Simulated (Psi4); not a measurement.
# InSiNH6 (SMILES N[SiH2][InH2]): HF/def2-SVP (core potential, sweep point 2)

Aim: the vertical ionisation energy of InSiNH6 at HF/def2-SVP (core potential, sweep point 2), from 2 runs. 

Program for the calculation: Psi4 1.11.

## (1) The structure to begin with

The species is InSiNH6 (9 atoms), meant as a singlet with charge 0. As SMILES, `N[SiH2][InH2]`. Geometry: relaxed at PBE0-D4/def2-TZVP. This is one conformer, not always the lowest.

Bond lengths: N1–Si2 1.729 Å, Si2–In3 2.572 Å, N1–H4 1.007 Å, N1–H5 1.008 Å, Si2–H6 1.491 Å, Si2–H7 1.501 Å, In3–H8 1.735 Å, In3–H9 1.730 Å. Some angles: N1–Si2–In3 109.0°, N1–Si2–H6 107.5°, N1–Si2–H7 115.0°, In3–Si2–H6 111.6°, In3–Si2–H7 108.8°, Si2–N1–H4 119.3°, Si2–N1–H5 120.1°, Si2–In3–H8 120.6°, Si2–In3–H9 122.7°, H6–Si2–H7 104.9°.

## (2) The energy at HF/def2-SVP (core potential, sweep point 2)

The input, job.inp:

```
memory 1600 mb

molecule {
  0 1
  N     -0.891500     0.591400    -1.336400
  Si     0.373800     0.744000    -0.168700
  In     0.267200    -1.255400     1.446100
  H     -1.095600    -0.314200    -1.726600
  H     -1.035700     1.316000    -2.022500
  H      0.170000     2.036500     0.545200
  H      1.758900     0.832100    -0.740700
  H     -0.551200    -2.716800     0.991900
  H      1.004100    -1.233700     3.011600
  symmetry c1
}

set {
  basis     def2-SVP
  reference rhf
  puream    true
  scf_type  pk
}

energy('hf')
```

Command:

```
$ psi4 -n 1 job.inp job.out
```

job.out:

```text
Psi4 1.11 release

   => Loading Basis Set <=

    Name: DEF2-SVP
    Role: ORBITAL
    Keyword: BASIS

    !!!  WARNING: ECP capability is in beta. Please check occupations closely.  !!!

         ---------------------------------------------------------
                                   SCF
                              RHF Reference
                        1 Threads,   1525 MiB Core
         ---------------------------------------------------------

  ==> Geometry <==

    Molecular point group: c1
    Full point group: C1

    Geometry (in Angstrom), charge = 0, multiplicity = 1:

       Center              X                  Y                   Z               Mass
    ------------   -----------------  -----------------  -----------------  -----------------
         N           -1.069052715655     1.298662126143    -2.212774623619    14.003074004430
         SI           0.196247284345     1.451262126143    -1.045074623619    27.976926534650
         IN           0.089647284345    -0.548137873857     0.569725376381   114.903878776000
         H           -1.273152715655     0.393062126143    -2.602974623619     1.007825032230
         H           -1.213252715655     2.023262126143    -2.898874623619     1.007825032230
         H           -0.007552715655     2.743762126143    -0.331174623619     1.007825032230
         H            1.581347284345     1.539362126143    -1.617074623619     1.007825032230
         H           -0.728752715655    -2.009537873857     0.115525376381     1.007825032230
         H            0.826547284345    -0.526437873857     2.135225376381     1.007825032230

  Running in c1 symmetry.

  Rotational constants: A =      0.47919  B =      0.05855  C =      0.05333 [cm^-1]
  Rotational constants: A =  14365.78335  B =   1755.24725  C =   1598.77569 [MHz]
  Nuclear repulsion =  171.526686821222199

  Charge       = 0
  Multiplicity = 1
  Electrons    = 48
  Nalpha       = 24
  Nbeta        = 24

  ==> Algorithm <==

  SCF Algorithm Type is PK.
  DIIS enabled.
  MOM disabled.
  Fractional occupation disabled.
  Guess Type is SAD.
  Energy threshold   = 1.00e-06
  Density threshold  = 1.00e-06
  Integral threshold = 1.00e-12

  ==> Primary Basis <==

  Basis Set: DEF2-SVP
    Blend: DEF2-SVP
    Number of shells: 42
    Number of basis functions: 88
    Number of Cartesian functions: 92
    Spherical Harmonics?: true
    Max angular momentum: 2

  Core potential: DEF2-SVP
    Number of shells: 4
    Number of ECP primitives: 18
    Number of ECP core electrons: 28
    Max angular momentum: 3

  ==> Integral Setup <==

  Using in-core PK algorithm.
   Calculation information:
      Number of atoms:                   9
      Number of AO shells:              42
      Number of primitives:             83
      Number of atomic orbitals:        92
      Number of basis functions:        88

      Integral cutoff                 1.00e-12
      Number of threads:                 1

  Performing in-core PK
  Using 15338972 doubles for integral storage.
  We computed 365075 shell quartets total.
  Whereas there are 408156 unique shell quartets.

  ==> DiskJK: Disk-Based J/K Matrices <==

    J tasked:                  Yes
    K tasked:                  Yes
    wK tasked:                  No
    Memory [MiB]:             1144
    Schwarz Cutoff:          1E-12

  Minimum eigenvalue in the overlap matrix is 8.6971486656E-03.
  Reciprocal condition number of the overlap matrix is 1.7531271275E-03.
    Using symmetric orthogonalization.

  ==> Pre-Iterations <==

  SCF Guess: Superposition of Atomic Densities via on-the-fly atomic UHF (no occupation information).

   -------------------------
    Irrep   Nso     Nmo
   -------------------------
     A         88      88
   -------------------------
    Total      88      88
   -------------------------

  ==> Iterations <==

                        Total Energy        Delta E     RMS |[F,P]|

   @RHF iter SAD:  -534.32624285962743   -5.34326e+02   0.00000e+00
   @RHF iter   1:  -535.84414823383736   -1.51791e+00   4.69528e-03 DIIS/ADIIS
   @RHF iter   2:  -535.91678478928418   -7.26366e-02   2.42590e-03 DIIS/ADIIS
   @RHF iter   3:  -535.93723447402294   -2.04497e-02   3.92788e-04 DIIS/ADIIS
   @RHF iter   4:  -535.93840218979813   -1.16772e-03   8.81557e-05 DIIS
   @RHF iter   5:  -535.93847113794152   -6.89481e-05   1.82928e-05 DIIS
   @RHF iter   6:  -535.93847563948486   -4.50154e-06   3.90869e-06 DIIS
   @RHF iter   7:  -535.93847588544588   -2.45961e-07   9.73502e-07 DIIS
  Energy and wave function converged.

  ==> Post-Iterations <==

    Orbital Energies [Eh]
    ---------------------

    Doubly Occupied:

       1A    -68.756139     2A    -15.534832     3A     -6.124633
       4A     -5.380594     5A     -4.235304     6A     -4.235034
       7A     -4.234568     8A     -3.641430     9A     -3.631954
      10A     -3.631751    11A     -1.117489    12A     -1.028369
      13A     -1.021543    14A     -1.020990    15A     -1.017758
      16A     -1.014823    17A     -0.705309    18A     -0.654638
      19A     -0.552055    20A     -0.530507    21A     -0.484995
      22A     -0.401488    23A     -0.396200    24A     -0.344723

    Virtual:

      25A      0.023479    26A      0.117216    27A      0.130044
      28A      0.157086    29A      0.201405    30A      0.209333
      31A      0.222865    32A      0.241727    33A      0.268613
      34A      0.302627    35A      0.319465    36A      0.335755
      37A      0.349030    38A      0.434568    39A      0.452420
      40A      0.475837    41A      0.509835    42A      0.527950
      43A      0.571548    44A      0.606516    45A      0.681460
      46A      0.699069    47A      0.722205    48A      0.739495
      49A      0.749321    50A      0.790032    51A      0.837109
      52A      0.870584    53A      0.977029    54A      1.016605
      55A      1.054088    56A      1.083960    57A      1.113733
      58A      1.165010    59A      1.183002    60A      1.229756
      61A      1.294331    62A      1.567693    63A      1.703845
      64A      1.761584    65A      1.773761    66A      1.805775
      67A      1.824205    68A      1.905066    69A      1.925692
      70A      1.962039    71A      1.987547    72A      2.034138
      73A      2.093255    74A      2.168548    75A      2.210169
      76A      2.349849    77A      2.451708    78A      2.473865
      79A      2.503664    80A      2.965106    81A      2.978001
      82A      3.124137    83A      3.483756    84A      3.703291
      85A     16.415475    86A     16.823398    87A     17.188352
      88A     61.681068

    Final Occupation by Irrep:
              A
    DOCC [    24 ]
    NA   [    24 ]
    NB   [    24 ]

  @RHF Final Energy:  -535.93847588544588

   => Energetics <=

    Nuclear Repulsion Energy =            171.5266868212221993
    One-Electron Energy =               -1155.5360645020232369
    Two-Electron Energy =                 448.0709017953551552
    Total Energy =                       -535.9384758854457687

Computation Completed

Properties will be evaluated at   0.000000,   0.000000,   0.000000 [a0]

Properties computed using the SCF density matrix

 Multipole Moments:

 ------------------------------------------------------------------------------------
     Multipole            Electronic (a.u.)      Nuclear  (a.u.)        Total (a.u.)
 ------------------------------------------------------------------------------------

 L = 1.  Multiply by 2.5417464519 to convert [e a0] to [Debye]
 Dipole X            :          6.8395496           -6.9317618           -0.0922122
 Dipole Y            :        -41.6849030           41.6890252            0.0041222
 Dipole Z            :         43.5869941          -44.1356534           -0.5486593
 Magnitude           :                                                    0.5563696

 ------------------------------------------------------------------------------------

	total time  =          3 seconds =       0.05 minutes

    Psi4 run time: 0:00:02.98
```

Run time: 4.5 s. Hardware: 1 thread of Intel Xeon Platinum 8259CL at 2.50GHz (Skylake/Cascade Lake), shared host; peak memory 0.3 GiB.

## (3) The doublet cation, same level

The input, calc.inp:

```
memory 1600 MB

molecule m {
  1 2
  N     -0.891500     0.591400    -1.336400
  Si     0.373800     0.744000    -0.168700
  In     0.267200    -1.255400     1.446100
  H     -1.095600    -0.314200    -1.726600
  H     -1.035700     1.316000    -2.022500
  H      0.170000     2.036500     0.545200
  H      1.758900     0.832100    -0.740700
  H     -0.551200    -2.716800     0.991900
  H      1.004100    -1.233700     3.011600
  units angstrom
  symmetry c1
}

set {
  basis     def2-SVP
  reference uhf
  puream    true
  scf_type  pk
  maxiter   100
}

energy("hf")
print_variables()
```

Command:

```
$ psi4 -i calc.inp -o calc.out -n 1
```

calc.out:

```text
Psi4 1.11 release

   => Loading Basis Set <=

    Name: DEF2-SVP
    Role: ORBITAL
    Keyword: BASIS

    !!!  WARNING: ECP capability is in beta. Please check occupations closely.  !!!

         ---------------------------------------------------------
                                   SCF
                              UHF Reference
                        1 Threads,   1525 MiB Core
         ---------------------------------------------------------

  ==> Geometry <==

    Molecular point group: c1
    Full point group: C1

    Geometry (in Angstrom), charge = 1, multiplicity = 2:

       Center              X                  Y                   Z               Mass
    ------------   -----------------  -----------------  -----------------  -----------------
         N           -1.069052715655     1.298662126143    -2.212774623619    14.003074004430
         SI           0.196247284345     1.451262126143    -1.045074623619    27.976926534650
         IN           0.089647284345    -0.548137873857     0.569725376381   114.903878776000
         H           -1.273152715655     0.393062126143    -2.602974623619     1.007825032230
         H           -1.213252715655     2.023262126143    -2.898874623619     1.007825032230
         H           -0.007552715655     2.743762126143    -0.331174623619     1.007825032230
         H            1.581347284345     1.539362126143    -1.617074623619     1.007825032230
         H           -0.728752715655    -2.009537873857     0.115525376381     1.007825032230
         H            0.826547284345    -0.526437873857     2.135225376381     1.007825032230

  Running in c1 symmetry.

  Rotational constants: A =      0.47919  B =      0.05855  C =      0.05333 [cm^-1]
  Rotational constants: A =  14365.78335  B =   1755.24725  C =   1598.77569 [MHz]
  Nuclear repulsion =  171.526686821222199

  Charge       = 1
  Multiplicity = 2
  Electrons    = 47
  Nalpha       = 24
  Nbeta        = 23

  ==> Algorithm <==

  SCF Algorithm Type is PK.
  DIIS enabled.
  MOM disabled.
  Fractional occupation disabled.
  Guess Type is SAD.
  Energy threshold   = 1.00e-06
  Density threshold  = 1.00e-06
  Integral threshold = 1.00e-12

  ==> Primary Basis <==

  Basis Set: DEF2-SVP
    Blend: DEF2-SVP
    Number of shells: 42
    Number of basis functions: 88
    Number of Cartesian functions: 92
    Spherical Harmonics?: true
    Max angular momentum: 2

  Core potential: DEF2-SVP
    Number of shells: 4
    Number of ECP primitives: 18
    Number of ECP core electrons: 28
    Max angular momentum: 3

  ==> Integral Setup <==

  Using in-core PK algorithm.
   Calculation information:
      Number of atoms:                   9
      Number of AO shells:              42
      Number of primitives:             83
      Number of atomic orbitals:        92
      Number of basis functions:        88

      Integral cutoff                 1.00e-12
      Number of threads:                 1

  Performing in-core PK
  Using 15338972 doubles for integral storage.
  We computed 365075 shell quartets total.
  Whereas there are 408156 unique shell quartets.

  ==> DiskJK: Disk-Based J/K Matrices <==

    J tasked:                  Yes
    K tasked:                  Yes
    wK tasked:                  No
    Memory [MiB]:             1144
    Schwarz Cutoff:          1E-12

  Minimum eigenvalue in the overlap matrix is 8.6971486656E-03.
  Reciprocal condition number of the overlap matrix is 1.7531271275E-03.
    Using symmetric orthogonalization.

  ==> Pre-Iterations <==

  SCF Guess: Superposition of Atomic Densities via on-the-fly atomic UHF (no occupation information).

   -------------------------
    Irrep   Nso     Nmo
   -------------------------
     A         88      88
   -------------------------
    Total      88      88
   -------------------------

  ==> Iterations <==

                        Total Energy        Delta E     RMS |[F,P]|

   @UHF iter SAD:  -534.32624285962743   -5.34326e+02   0.00000e+00
   @UHF iter   1:  -535.53198442539292   -1.20574e+00   4.42385e-03 ADIIS/DIIS
   @UHF iter   2:  -535.60311769267116   -7.11333e-02   2.35965e-03 ADIIS/DIIS
   @UHF iter   3:  -535.62400501652417   -2.08873e-02   4.98256e-04 ADIIS/DIIS
   @UHF iter   4:  -535.62605498497805   -2.04997e-03   1.11659e-04 ADIIS/DIIS
   @UHF iter   5:  -535.62627024983806   -2.15265e-04   4.69679e-05 DIIS
   @UHF iter   6:  -535.62632785780738   -5.76080e-05   2.38172e-05 DIIS
   @UHF iter   7:  -535.62634703237586   -1.91746e-05   1.31960e-05 DIIS
   @UHF iter   8:  -535.62635438277994   -7.35040e-06   7.14566e-06 DIIS
   @UHF iter   9:  -535.62635678847346   -2.40569e-06   3.54189e-06 DIIS
   @UHF iter  10:  -535.62635737933624   -5.90863e-07   1.89651e-06 DIIS
   @UHF iter  11:  -535.62635757289240   -1.93556e-07   1.06947e-06 DIIS
   @UHF iter  12:  -535.62635764746835   -7.45760e-08   5.56365e-07 DIIS
  Energy and wave function converged.

  ==> Post-Iterations <==

   @Spin Contamination Metric:   1.828125953E-02
   @S^2 Expected:                7.500000000E-01
   @S^2 Observed:                7.682812595E-01
   @S   Expected:                5.000000000E-01
   @S   Observed:                5.000000000E-01

    Orbital Energies [Eh]
    ---------------------

    Alpha Occupied:

       1A    -68.999287     2A    -15.730690     3A     -6.369468
       4A     -5.620057     5A     -4.485847     6A     -4.477097
       7A     -4.476294     8A     -3.878678     9A     -3.877180
      10A     -3.867229    11A     -1.312078    12A     -1.269623
      13A     -1.263981    14A     -1.259521    15A     -1.255662
      16A     -1.253457    17A     -0.940851    18A     -0.846137
      19A     -0.773208    20A     -0.751354    21A     -0.696715
      22A     -0.622331    23A     -0.614531    24A     -0.592502

    Alpha Virtual:

      25A     -0.167494    26A     -0.082439    27A     -0.070754
      28A     -0.014864    29A      0.011137    30A      0.020669
      31A      0.048565    32A      0.054365    33A      0.104002
      34A      0.125111    35A      0.127729    36A      0.133801
      37A      0.145718    38A      0.239914    39A      0.244617
      40A      0.268296    41A      0.288694    42A      0.319581
      43A      0.360578    44A      0.407917    45A      0.476387
      46A      0.477019    47A      0.496433    48A      0.516198
      49A      0.534628    50A      0.580630    51A      0.635713
      52A      0.674707    53A      0.784102    54A      0.819277
      55A      0.840920    56A      0.872147    57A      0.908087
      58A      0.952167    59A      0.992669    60A      1.033187
      61A      1.088550    62A      1.386329    63A      1.494941
      64A      1.546126    65A      1.557210    66A      1.588491
      67A      1.608550    68A      1.695389    69A      1.710483
      70A      1.760316    71A      1.779145    72A      1.849025
      73A      1.876425    74A      1.977618    75A      2.004615
      76A      2.130496    77A      2.245834    78A      2.289061
      79A      2.308136    80A      2.774198    81A      2.784609
      82A      2.931904    83A      3.296671    84A      3.513108
      85A     16.182731    86A     16.590918    87A     16.945816
      88A     61.443490

    Beta Occupied:

       1A    -68.996503     2A    -15.728376     3A     -6.365599
       4A     -5.618034     5A     -4.475718     6A     -4.475345
       7A     -4.471758     8A     -3.877511     9A     -3.871621
      10A     -3.867318    11A     -1.304422    12A     -1.263669
      13A     -1.261685    14A     -1.255818    15A     -1.253807
      16A     -1.250490    17A     -0.896709    18A     -0.836956
      19A     -0.741817    20A     -0.711931    21A     -0.682196
      22A     -0.582308    23A     -0.574679

    Beta Virtual:

      24A     -0.280792    25A     -0.159805    26A     -0.060748
      27A     -0.037471    28A     -0.005651    29A      0.028625
      30A      0.034963    31A      0.055874    32A      0.061712
      33A      0.108339    34A      0.129960    35A      0.131026
      36A      0.139950    37A      0.163133    38A      0.248826
      39A      0.258387    40A      0.270846    41A      0.318339
      42A      0.333717    43A      0.378470    44A      0.413211
      45A      0.482717    46A      0.492927    47A      0.514395
      48A      0.535031    49A      0.543932    50A      0.590747
      51A      0.650107    52A      0.685961    53A      0.796080
      54A      0.828748    55A      0.858366    56A      0.887321
      57A      0.916391    58A      0.964002    59A      0.997124
      60A      1.037669    61A      1.095472    62A      1.388991
      63A      1.504845    64A      1.562070    65A      1.573281
      66A      1.602880    67A      1.624495    68A      1.704150
      69A      1.723948    70A      1.768554    71A      1.786657
      72A      1.851619    73A      1.890087    74A      1.984032
      75A      2.012817    76A      2.140396    77A      2.252110
      78A      2.292856    79A      2.311196    80A      2.776865
      81A      2.789171    82A      2.935339    83A      3.298836
      84A      3.515957    85A     16.182564    86A     16.589965
      87A     16.951832    88A     61.443705

    Final Occupation by Irrep:
              A
    DOCC [    23 ]
    SOCC [     1 ]
    NA   [    24 ]
    NB   [    23 ]

  @UHF Final Energy:  -535.62635764746835

   => Energetics <=

    Nuclear Repulsion Energy =            171.5266868212221993
    One-Electron Energy =               -1144.7081122535037139
    Two-Electron Energy =                 437.5550677848130476
    Total Energy =                       -535.6263576474684669

  UHF NO Occupations:
  HONO-2 :   22  A 1.9979467
  HONO-1 :   23  A 1.9954806
  HONO-0 :   24  A 1.0000000
  LUNO+0 :   25  A 0.0045194
  LUNO+1 :   26  A 0.0020533
  LUNO+2 :   27  A 0.0018731
  LUNO+3 :   28  A 0.0004543

Computation Completed

Properties will be evaluated at   0.000000,   0.000000,   0.000000 [a0]

Properties computed using the SCF density matrix

 Multipole Moments:

 ------------------------------------------------------------------------------------
     Multipole            Electronic (a.u.)      Nuclear  (a.u.)        Total (a.u.)
 ------------------------------------------------------------------------------------

 L = 1.  Multiply by 2.5417464519 to convert [e a0] to [Debye]
 Dipole X            :          7.0677396           -6.9317618            0.1359778
 Dipole Y            :        -40.9981845           41.6890252            0.6908407
 Dipole Z            :         43.0932090          -44.1356534           -1.0424443
 Magnitude           :                                                    1.2579511

 ------------------------------------------------------------------------------------

	total time  =          3 seconds =       0.05 minutes

  Variable Map:
  ----------------------------------------------------------------------------
  "CURRENT ENERGY"           =>    -535.626357647468
  "CURRENT REFERENCE ENERGY" =>    -535.626357647468
  "DD SOLVATION ENERGY"      =>       0.000000000000
  "HF KINETIC ENERGY"        =>     419.541606805761
  "HF POTENTIAL ENERGY"      =>    -955.167964453229
  "HF TOTAL ENERGY"          =>    -535.626357647468
  "HF VIRIAL RATIO"          =>       2.276694251437
  "NUCLEAR REPULSION ENERGY" =>     171.526686821222
  "ONE-ELECTRON ENERGY"      =>   -1144.708112253504
  "PCM POLARIZATION ENERGY"  =>       0.000000000000
  "PE ENERGY"                =>       0.000000000000
  "SCF ITERATION ENERGY"     =>    -535.626357647468
  "SCF ITERATIONS"           =>      12.000000000000
  "SCF TOTAL ENERGY"         =>    -535.626357647468
  "TWO-ELECTRON ENERGY"      =>     437.555067784813

  Array Variable Map:
  ----------------------------------------------------------------------------
  "CURRENT DIPOLE"           =>       0.135977823693 ... -1.042444331683 1 by 3
  "SCF DIPOLE"               =>       0.135977823693 ... -1.042444331683 1 by 3
  "SCF TOTAL ENERGIES"       =>    -534.326242859627 ... -535.626357647468 1 by 13

    Psi4 run time: 0:00:03.51
```

Run time: 5.1 s. Hardware: 1 thread of Intel Xeon Platinum 8259CL at 2.50GHz (Skylake/Cascade Lake), shared host; peak memory 0.3 GiB.

## (4) What came out

Level: HF/def2-SVP (core potential, sweep point 2).

| quantity | value |
| --- | --- |
| singlet InSiNH6: total energy | -535.93848 Eh |
| singlet InSiNH6: dipole moment | 1.41 D |
| singlet InSiNH6: HOMO energy | -9.38 eV |
| singlet InSiNH6: LUMO energy | 0.64 eV |
| singlet InSiNH6: HOMO–LUMO gap | 10.02 eV |
| doublet cation: total energy | -535.62636 Eh |
| doublet cation: HOMO energy (highest over α and β) | -15.64 eV |
| doublet cation: LUMO energy (lowest over α and β) | -7.64 eV |
| doublet cation: ⟨S²⟩ | 0.768 |
| vertical ionisation energy (to the doublet cation) | 8.493 eV |

**Reading.** The vertical ionisation energy comes to 8.49 eV (196 kcal/mol). −ε(HOMO) before ionisation, 9.38 eV, is 0.89 eV above this ionisation energy.
